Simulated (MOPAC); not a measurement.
# PM3 run of GaHOF (SMILES [OH][Ga][F])

Aim: the vertical ionisation energy of GaHOF at PM3, from 2 runs. 

The calculation is run with MOPAC 23.2.5.

15 further runs of the same task are left out: 15 set aside as unsound or not needed.

### Step 1. The molecule

GaHOF has 4 atoms, charge 0, and is taken as a doublet. As SMILES, `[OH][Ga][F]`. Geometry: optimised at PM3.

Bond lengths: O1–Ga2 1.803 Å, Ga2–F3 1.759 Å, O1–H4 0.947 Å. Angles: O1–Ga2–F3 107.0°, Ga2–O1–H4 116.6°.

### Step 2. The harmonic vibrations at PM3

The input, job.mop:

```
THERMO DOUBLET UHF FORCE PM3 THREADS=1 AUX(PRECISION=6)
job FGaHO

O -0.907922 1 0.013408 1 -0.285440 1
Ga 0.831676 1 0.264521 1 0.118271 1
F 1.363882 1 -1.155850 1 1.008451 1
H -1.333548 1 0.702454 1 -0.775870 1
```

Launch:

```sh
$ mopac job.mop
```

job.out, cut to the lines that bear on the results:

```text
MOPAC v23.2.5
PM3 CALCULATION RESULTS
[...]
           Empirical Formula: H O Ga F  =     4 atoms
      MOLECULAR POINT GROUP   :   Cs
[...]
 DIPOLE           X         Y         Z       TOTAL
 POINT-CHG.     0.245    -4.941     0.006     4.948
 HYBRID        -0.550     0.580     0.003     0.799
 SUM           -0.304    -4.361     0.009     4.372
          GRADIENT NORM =   0.08183
[...]
          ZERO POINT ENERGY       9.712 KCAL/MOL
[...]
 FREQUENCY           120.87         O 1 -- Ga2         +92.5% (469.8%)      2.7%
[...]
 FREQUENCY           231.16         O 1 -- H 4         +99.4% ( 98.6%)      0.0%
[...]
 FREQUENCY           762.15         O 1 -- H 4         +61.6% ( 91.6%)     21.8%
[...]
 FREQUENCY           813.69         O 1 -- H 4         +48.0% ( 86.4%)      1.3%
[...]
 FREQUENCY           946.17         Ga2 -- F 3         +75.3% ( 91.9%)     98.6%
[...]
 FREQUENCY          3919.64         O 1 -- H 4         +99.6% (100.0%)    100.0%
[...]
   TEMP. (K)   PARTITION FUNCTION   H.O.F.    ENTHALPY  HEAT CAPACITY ENTROPY
                                   KCAL/MOL   CAL/MOLE    CAL/K/MOL  CAL/K/MOL
 298.00  VIB.     0.3557D+01                   889.5177     5.5066     5.5066
         ROT.     0.3476D+05                   888.2803     2.9808    23.7593
         INT.     0.1236D+06                  1777.7980     8.4874    29.2660
         TRA.     0.1051D+28                  1480.4672     4.9680    39.8822
         TOT.                      -92.040    3258.2652    13.4554    69.1481
 200.00  VIB.     0.2142D+01                   422.7832     4.0019     3.6274
         ROT.     0.1911D+05                   596.1613     2.9808    22.5707
[...]
           FORCE CONSTANT IN CARTESIAN COORDINATES (Millidynes/A)
    ATOM   CHEMICAL       X               Y               Z
   NUMBER   SYMBOL  FORCE CONSTANT  FORCE CONSTANT  FORCE CONSTANT
      1       O        6.965982        6.987898        0.039642
      2      Ga        6.157550        6.968122        0.007204
      3       F        0.724203        6.861501        0.007700
      4       H        2.119531        6.811130        0.028866
[...]
 * JOB ENDED NORMALLY *
[...]
```

It took 0.12 s on 1 thread of Arm Neoverse N1, shared host.

### Step 3. The singlet cation: a single-point energy at PM3

The input, mol.mop:

```
1SCF CHARGE=1 DISP PM3 AUX(PRECISION=9) THREADS=1
FGaHO energy

O -0.907922 1 0.013408 1 -0.285440 1
Ga 0.831676 1 0.264521 1 0.118271 1
F 1.363882 1 -1.155850 1 1.008451 1
H -1.333548 1 0.702454 1 -0.775870 1
```

Launch:

```sh
$ mopac mol.mop
```

mol.out, cut to the lines that bear on the results:

```text
MOPAC v23.2.5
PM3 CALCULATION RESULTS
[...]
           Empirical Formula: H O Ga F  =     4 atoms
      MOLECULAR POINT GROUP   :   Cs
[...]
     SCF FIELD WAS ACHIEVED
[...]
                              SUM =        146.64044 KCAL/MOL = FINAL HEAT OF FORMATION
          TOTAL ENERGY            =       -799.39903 EV
          ELECTRONIC ENERGY       =      -1355.36333 EV
          CORE-CORE REPULSION     =        555.96430 EV
          COSMO AREA              =         85.16 SQUARE ANGSTROMS
          COSMO VOLUME            =         67.09 CUBIC ANGSTROMS
          IONIZATION POTENTIAL    =         18.783165 EV
          HOMO LUMO ENERGIES (EV) =        -18.783-10.010
          NO. OF FILLED LEVELS    =          8
          MOLECULAR WEIGHT        =        105.7407         POINT GROUP:  Cs
[...]
                             CARTESIAN COORDINATES
   1    O       -0.907922000     0.013408000    -0.285440000
   2   Ga        0.831676000     0.264521000     0.118271000
   3    F        1.363882000    -1.155850000     1.008451000
   4    H       -1.333548000     0.702454000    -0.775870000
           Empirical Formula: H O Ga F  =     4 atoms
      MOLECULAR POINT GROUP   :   Cs
[...]
              NET ATOMIC CHARGES AND DIPOLE CONTRIBUTIONS
  ATOM NO.   TYPE          CHARGE      No. of ELECS.   s-Pop       p-Pop
    1          O          -0.267566        6.2676     1.80989     4.45768
    2         Ga           1.279981        1.7200     1.19892     0.52110
    3          F          -0.273730        7.2737     1.65480     5.61893
    4          H           0.261315        0.7387     0.73869
 DIPOLE           X         Y         Z       TOTAL
 POINT-CHG.    -0.278     4.128    -2.208     4.690
 HYBRID        -0.085     0.542    -0.307     0.629
 SUM           -0.363     4.670    -2.514     5.316
[...]
 * JOB ENDED NORMALLY *
[...]
```

It took 0.04 s on 1 thread of Arm Neoverse N1, shared host.

### Step 4. Results

At PM3:

| quantity | value |
| --- | --- |
| run 2, PM3: heat of formation | -92.0 kcal/mol |
| run 2, PM3: lowest harmonic wavenumber | 121 cm⁻¹ |
| run 2, PM3: highest harmonic wavenumber | 3920 cm⁻¹ |
| run 2, PM3: zero-point energy | 40.6 kJ/mol |
| singlet cation: total energy | -29.37737 Eh |
| singlet cation: HOMO energy | -18.78 eV |
| singlet cation: LUMO energy | -10.01 eV |
| singlet cation: HOMO–LUMO gap | 8.77 eV |
| singlet cation: heat of formation | 146.6 kcal/mol |
| vertical ionisation energy (to the singlet cation) | 10.350 eV |

In words: The vertical ionisation energy comes to 10.35 eV (999 kJ/mol). Only the singlet of the ionised species was computed; a triplet could lie lower. All 6 modes (run 2, PM3) are real, so the shape is a minimum at this level.
